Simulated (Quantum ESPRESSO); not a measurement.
# B7N (P-6m2) in Quantum ESPRESSO: reference runs

Aim: a first look at B7N with PBE, on the cell as given.

Program: Quantum ESPRESSO 7.5. These are calculated values, not measurements. Logs are shortened: lines on timing, memory, paths and dates and some standing lists are left out, and cuts for length are marked.

**1. Starting point**

Symmetry: P-6m2, No. 187, hexagonal system. Conventional cell: a = 4.879 Å, b = 4.879 Å, c = 3.945 Å, α = 90.00°, β = 90.00°, γ = 120.00°. Around B (site symmetry mm2) lie 10 B at 2.42 to 2.45 Å and 2 N at 2.44 Å. Around B (site symmetry mm2) lie 10 B at 2.36 to 2.52 Å and 2 N at 2.40 Å. Around B (site symmetry -6m2) lie 12 B at 2.42 to 2.44 Å. N (site symmetry -6m2) is surrounded by 12 B at 2.40 to 2.44 Å.

The cell was built by a generator and needn't be a form met in nature.

**2. Single point, PBE**

Input file pw.in:

```
&CONTROL
  calculation = 'scf'
  prefix = 'pwscf'
  outdir = './tmp'
  pseudo_dir = './pseudo'
  tprnfor = .true.
  tstress = .true.
  disk_io = 'nowf'
/
&SYSTEM
  ibrav = 0
  nat = 8
  ntyp = 2
  ecutwfc = 60
  ecutrho = 480
  nbnd = 20
  occupations = 'smearing'
  smearing = 'fd'
  degauss = 0.00367493
/
&ELECTRONS
  conv_thr = 1.6d-09
  electron_maxstep = 120
  mixing_beta = 0.5
/
ATOMIC_SPECIES
B     10.8100 b_pbe_v1.4.uspp.F.UPF
N     14.0070 N.pbe-n-radius_5.UPF
CELL_PARAMETERS angstrom
   4.8790806100    0.0000000000    0.0000000000
  -2.4395403000    4.2254077500    0.0000000000
   0.0000000000    0.0000000000    3.9452574500
ATOMIC_POSITIONS crystal
B      0.1659236600    0.3318473300    0.0000000000
B      0.1659236600    0.8340763400    0.0000000000
B      0.6681526700    0.8340763400    0.0000000000
B      0.9896346700    0.4948173400    0.5000000000
B      0.5051826600    0.4948173400    0.5000000000
B      0.5051826600    0.0103653300    0.5000000000
B      0.0000000000    0.0000000000    0.5000000000
N      0.6666666700    0.3333333300    0.0000000000
K_POINTS automatic
6 6 7 0 0 0
```

Potentials or basis: SSSP 1.3 efficiency PBE.

The run is started by

```bash
> OMP_NUM_THREADS=1 pw.x -in pw.in > pw.out
```

pw.out:

```text
This program is part of the open-source Quantum ESPRESSO suite
     for quantum simulation of materials; please cite
[... 9 lines left out ...]
     --------------------
     sticks:   dense  smooth     PW     G-vecs:    dense   smooth      PW
     Sum        2815    1405    409                97461    34453    5323

     Using Slab Decomposition

     bravais-lattice index     =            0
     lattice parameter (alat)  =       9.2201  a.u.
     unit-cell volume          =     548.8815 (a.u.)^3
     number of atoms/cell      =            8
     number of atomic types    =            2
     number of electrons       =        26.00
     number of Kohn-Sham states=           20
     kinetic-energy cutoff     =      60.0000  Ry
     charge density cutoff     =     480.0000  Ry
     scf convergence threshold =      1.6E-09
     mixing beta               =       0.5000
     number of iterations used =            8  plain     mixing
     Exchange-correlation= PBE
                           (   1   4   3   4   0   0   0)

     celldm(1)=   9.220126  celldm(2)=   0.000000  celldm(3)=   0.000000
     celldm(4)=   0.000000  celldm(5)=   0.000000  celldm(6)=   0.000000

     crystal axes: (cart. coord. in units of alat)
               a(1) = (   1.000000   0.000000   0.000000 )
               a(2) = (  -0.500000   0.866025   0.000000 )
               a(3) = (   0.000000   0.000000   0.808607 )

     reciprocal axes: (cart. coord. in units 2 pi/alat)
               b(1) = (  1.000000  0.577350 -0.000000 )
               b(2) = (  0.000000  1.154701  0.000000 )
               b(3) = (  0.000000 -0.000000  1.236695 )

     PseudoPot. # 1 for B  read from file:
     b_pbe_v1.4.uspp.F.UPF
     Pseudo is Ultrasoft + core correction, Zval =  3.0
     Generated by new atomic code, or converted to UPF format
     Using radial grid of  781 points,  4 beta functions with:
                l(1) =   0
                l(2) =   0
                l(3) =   1
                l(4) =   1
     Q(r) pseudized with  8 coefficients,  rinner =    1.100   1.100   1.100

     PseudoPot. # 2 for N  read from file:
     N.pbe-n-radius_5.UPF
     Pseudo is Ultrasoft + core correction, Zval =  5.0
     Generated using "atomic" code by A. Dal Corso  v.5.1
     Using radial grid of 1085 points,  4 beta functions with:
                l(1) =   0
                l(2) =   0
                l(3) =   1
                l(4) =   1
     Q(r) pseudized with 0 coefficients

     atomic species   valence    mass     pseudopotential
     B                 3.00    10.81000     B ( 1.00)
     N                 5.00    14.00700     N ( 1.00)

     12 Sym. Ops. (no inversion) found

   Cartesian axes

     site n.     atom                  positions (alat units)
         1        B      tau(   1) = (  -0.0000000   0.2873882   0.0000000  )
         2        B      tau(   2) = (  -0.2511145   0.7223313   0.0000000  )
         3        B      tau(   3) = (   0.2511145   0.7223313   0.0000000  )
         4        B      tau(   4) = (   0.7422260   0.4285244   0.4043034  )
         5        B      tau(   5) = (   0.2577740   0.4285244   0.4043034  )
         6        B      tau(   6) = (   0.5000000   0.0089766   0.4043034  )
         7        B      tau(   7) = (   0.0000000   0.0000000   0.4043034  )
         8        N      tau(   8) = (   0.5000000   0.2886751   0.0000000  )

     number of k points=    28  Fermi-Dirac smearing, width (Ry)=  0.0037
                       cart. coord. in units 2pi/alat
        k(    1) = (   0.0000000   0.0000000   0.0000000), wk =   0.0079365
        k(    2) = (   0.0000000   0.0000000   0.1766707), wk =   0.0158730
        k(    3) = (   0.0000000   0.0000000   0.3533415), wk =   0.0158730
        k(    4) = (   0.0000000   0.0000000   0.5300122), wk =   0.0158730
        k(    5) = (   0.0000000   0.1924501   0.0000000), wk =   0.0476190
        k(    6) = (   0.0000000   0.1924501   0.1766707), wk =   0.0952381
[... 20 lines left out ...]
        k(   27) = (   0.3333333   0.5773503   0.3533415), wk =   0.0317460
        k(   28) = (   0.3333333   0.5773503   0.5300122), wk =   0.0317460

     Dense  grid:    97461 G-vectors     FFT dimensions: (  72,  72,  54)

     Smooth grid:    34453 G-vectors     FFT dimensions: (  45,  45,  40)

     Initial potential from superposition of free atoms

     starting charge      25.9980, renormalised to      26.0000
     Starting wfcs are   32 randomized atomic wfcs

     Self-consistent Calculation

     iteration #  1     ecut=    60.00 Ry     beta= 0.50
     Davidson diagonalization with overlap
     ethr =  1.00E-02,  avg # of iterations =  2.0

     Threshold (ethr) on eigenvalues was too large:
     Diagonalizing with lowered threshold

     Davidson diagonalization with overlap
     ethr =  8.91E-04,  avg # of iterations =  1.0

     total energy              =     -63.27442152 Ry
     estimated scf accuracy    <       0.22460686 Ry

     iteration #  2     ecut=    60.00 Ry     beta= 0.50
     Davidson diagonalization with overlap
     ethr =  8.64E-04,  avg # of iterations =  3.6

     total energy              =     -63.23583601 Ry
     estimated scf accuracy    <       1.47268249 Ry

     iteration #  3     ecut=    60.00 Ry     beta= 0.50
     Davidson diagonalization with overlap
     ethr =  8.64E-04,  avg # of iterations =  3.0

     total energy              =     -63.38339129 Ry
     estimated scf accuracy    <       0.00553286 Ry
[... 40 lines left out ...]
     total energy              =     -63.38670845 Ry
     estimated scf accuracy    <       0.00000001 Ry

     iteration # 10     ecut=    60.00 Ry     beta= 0.50
     Davidson diagonalization with overlap
     ethr =  4.32E-11,  avg # of iterations =  3.9

     total energy              =     -63.38670846 Ry
     estimated scf accuracy    <       0.00000001 Ry

     iteration # 11     ecut=    60.00 Ry     beta= 0.50
     Davidson diagonalization with overlap
     ethr =  4.24E-11,  avg # of iterations =  1.8

     End of self-consistent calculation

          k = 0.0000 0.0000 0.0000 (  4315 PWs)   bands (ev):

    -8.3671  -4.0106   0.2071   0.2071   0.4994   0.4994   0.5052   0.8286
     1.3854   5.0058   5.1475   6.1943   6.1943   7.0752   7.0752   7.6428
     8.2735   8.2735   9.2584   9.6180

          k = 0.0000 0.0000 0.1767 (  4309 PWs)   bands (ev):

    -8.2639  -4.0220  -0.5967   0.3460   0.3460   0.6393   0.6393   0.6591
     2.9249   3.7683   5.5361   5.5361   5.9417   5.9417   6.0138   7.3194
     8.9120   8.9120  10.0414  10.0414

          k = 0.0000 0.0000 0.3533 (  4296 PWs)   bands (ev):

    -7.9954  -4.1716  -1.6448   0.7353   0.7353   1.0452   1.0452   1.0878
     2.1099   4.3242   4.3242   4.5175   4.5175   4.6437   5.6341   8.8563
     9.1105   9.1105  11.4293  11.5590
[... 43 lines left out ...]
          k = 0.0000 0.3849 0.3533 (  4308 PWs)   bands (ev):

    -7.7311  -4.0858  -2.3211  -1.1716  -0.5157   0.2026   1.9748   2.4356
     2.8169   4.3303   5.6065   5.7183   6.6241   6.7364   7.0101   8.0323
     8.1092   9.1939   9.6302   9.6379

          k = 0.0000 0.3849 0.5300 (  4304 PWs)   bands (ev):

    -7.5221  -3.8060  -2.5781  -1.3771  -0.3666   0.2319   0.8951   1.2829
     3.1493   4.8427   5.3683   5.8025   6.3725   6.8984   7.6960   8.1239
     8.3851   9.4591   9.5740  10.4835

          k = 0.0000-0.5774 0.0000 (  4308 PWs)   bands (ev):

    -7.9010  -4.7387  -2.7181  -1.3158   0.7561   2.1917   2.9907   3.1684
     4.2493   4.4685   4.7499   5.5047   5.5379   5.7307   6.3432   6.4624
     7.7341   8.4256   9.6666  10.3236

          k = 0.0000-0.5774 0.1767 (  4310 PWs)   bands (ev):

    -7.8226  -4.5746  -2.6544  -1.1601  -0.0672   1.0761   2.7446   3.7154
     3.7429   4.6430   5.2015   5.4755   5.5179   5.9096   7.3366   7.7467
     7.8515   8.4009   9.2300   9.5829

          k = 0.0000-0.5774 0.3533 (  4312 PWs)   bands (ev):

    -7.6279  -4.0833  -2.6301  -0.8401  -0.6957  -0.6666   1.8444   2.4153
     3.8136   5.0574   5.5972   6.3549   6.5414   7.4929   7.5484   7.9725
     8.2747   8.7885   8.9681   9.2623

          k = 0.0000-0.5774 0.5300 (  4304 PWs)   bands (ev):

    -7.4471  -3.2698  -2.8545  -2.1218  -0.7442   0.0642   0.7268   1.1397
     4.3002   5.3932   6.0409   6.4951   7.0662   7.3607   7.6336   8.0128
     8.3178   9.1436   9.6088   9.7789

          k = 0.1667 0.2887 0.0000 (  4321 PWs)   bands (ev):

    -8.1011  -4.3924  -2.3959  -0.7235   0.8700   1.3972   1.5886   3.5061
     3.7502   4.1204   4.2884   5.3235   5.5262   6.8017   6.8524   7.1336
     7.7001   9.0542   9.4966   9.6419

          k = 0.1667 0.2887 0.1767 (  4306 PWs)   bands (ev):

    -8.0103  -4.2965  -2.2360  -1.0509   0.3598   1.0125   2.1949   2.9357
     3.1462   4.1320   4.7471   5.6681   5.8937   6.1355   7.1018   7.2604
     8.6268   8.7466   9.4391   9.6504

          k = 0.1667 0.2887 0.3533 (  4305 PWs)   bands (ev):
[... 47 lines left out ...]
          k = 0.3333 0.5774 0.3533 (  4299 PWs)   bands (ev):

    -7.5806  -3.5989  -3.3871  -1.7705  -0.2080   0.0046   1.9180   2.7271
     3.4227   4.6680   6.1018   6.1178   6.1769   7.6215   8.0856   8.5297
     8.5518   8.5839   9.4199   9.8740

          k = 0.3333 0.5774 0.5300 (  4317 PWs)   bands (ev):

    -7.4118  -2.7855  -2.5738  -2.3564  -1.6513  -1.4371   2.4251   3.1036
     3.6462   4.0920   5.3663   5.3780   7.4232   7.8556   8.1880   8.6033
    10.0421  10.0890  10.1614  10.2718

     the Fermi energy is     6.4348 ev

!    total energy              =     -63.38670846 Ry
     estimated scf accuracy    <          3.5E-10 Ry
     smearing contrib. (-TS)   =      -0.00179773 Ry
     internal energy E=F+TS    =     -63.38491073 Ry

     The total energy is F=E-TS. E is the sum of the following terms:
     one-electron contribution =      15.88797777 Ry
     hartree contribution      =       4.91660542 Ry
     xc contribution           =     -23.65926175 Ry
     ewald contribution        =     -60.53023218 Ry

     convergence has been achieved in  11 iterations

     Forces acting on atoms (cartesian axes, Ry/au):

     atom    1 type  1   force =     0.00000000    0.00092348    0.00000000
     atom    2 type  1   force =     0.00079976   -0.00046174   -0.00000000
     atom    3 type  1   force =    -0.00079976   -0.00046174    0.00000000
     atom    4 type  1   force =    -0.01166772   -0.00673636   -0.00000000
     atom    5 type  1   force =     0.01166772   -0.00673636   -0.00000000
     atom    6 type  1   force =     0.00000000    0.01347272    0.00000000
     atom    7 type  1   force =     0.00000000    0.00000000    0.00000000
     atom    8 type  2   force =     0.00000000    0.00000000    0.00000000

     Total force =     0.023390     Total SCF correction =     0.000012

     Computing stress (Cartesian axis) and pressure

          total   stress  (Ry/bohr**3)                   (kbar)     P=     -380.40
  -0.00270479   0.00000000   0.00000000         -397.89        0.00        0.00
   0.00000000  -0.00270479  -0.00000000            0.00     -397.89       -0.00
   0.00000000  -0.00000000  -0.00234821            0.00       -0.00     -345.43

=------------------------------------------------------------------------------=
   JOB DONE.
=------------------------------------------------------------------------------=
```

Wall time 36 s (1 thread of Intel Xeon 6975P-C (Granite Rapids), shared host); peak memory 0.19 GiB.

What came out:

```yaml
Free_energy: -862.4201 eV
Pressure: -38.0 GPa
Largest_force: 0.346 eV/Å
Band_gap_on_the_k_mesh: none (metal or under the smearing width)
```

Forces in eV/Å, atoms in the order of the input:
```
B    0.000  0.024  0.000
B    0.021 -0.012  0.000
B   -0.021 -0.012  0.000
B   -0.300 -0.173  0.000
B    0.300 -0.173  0.000
B    0.000  0.346  0.000
B    0.000  0.000  0.000
N    0.000  0.000  0.000
```

Stress tensor (GPa, compression positive):
```
-39.79   0.00   0.00
  0.00 -39.79   0.00
  0.00   0.00 -34.54
```

Caveat: the pressure on the cell as given is tens of GPa.
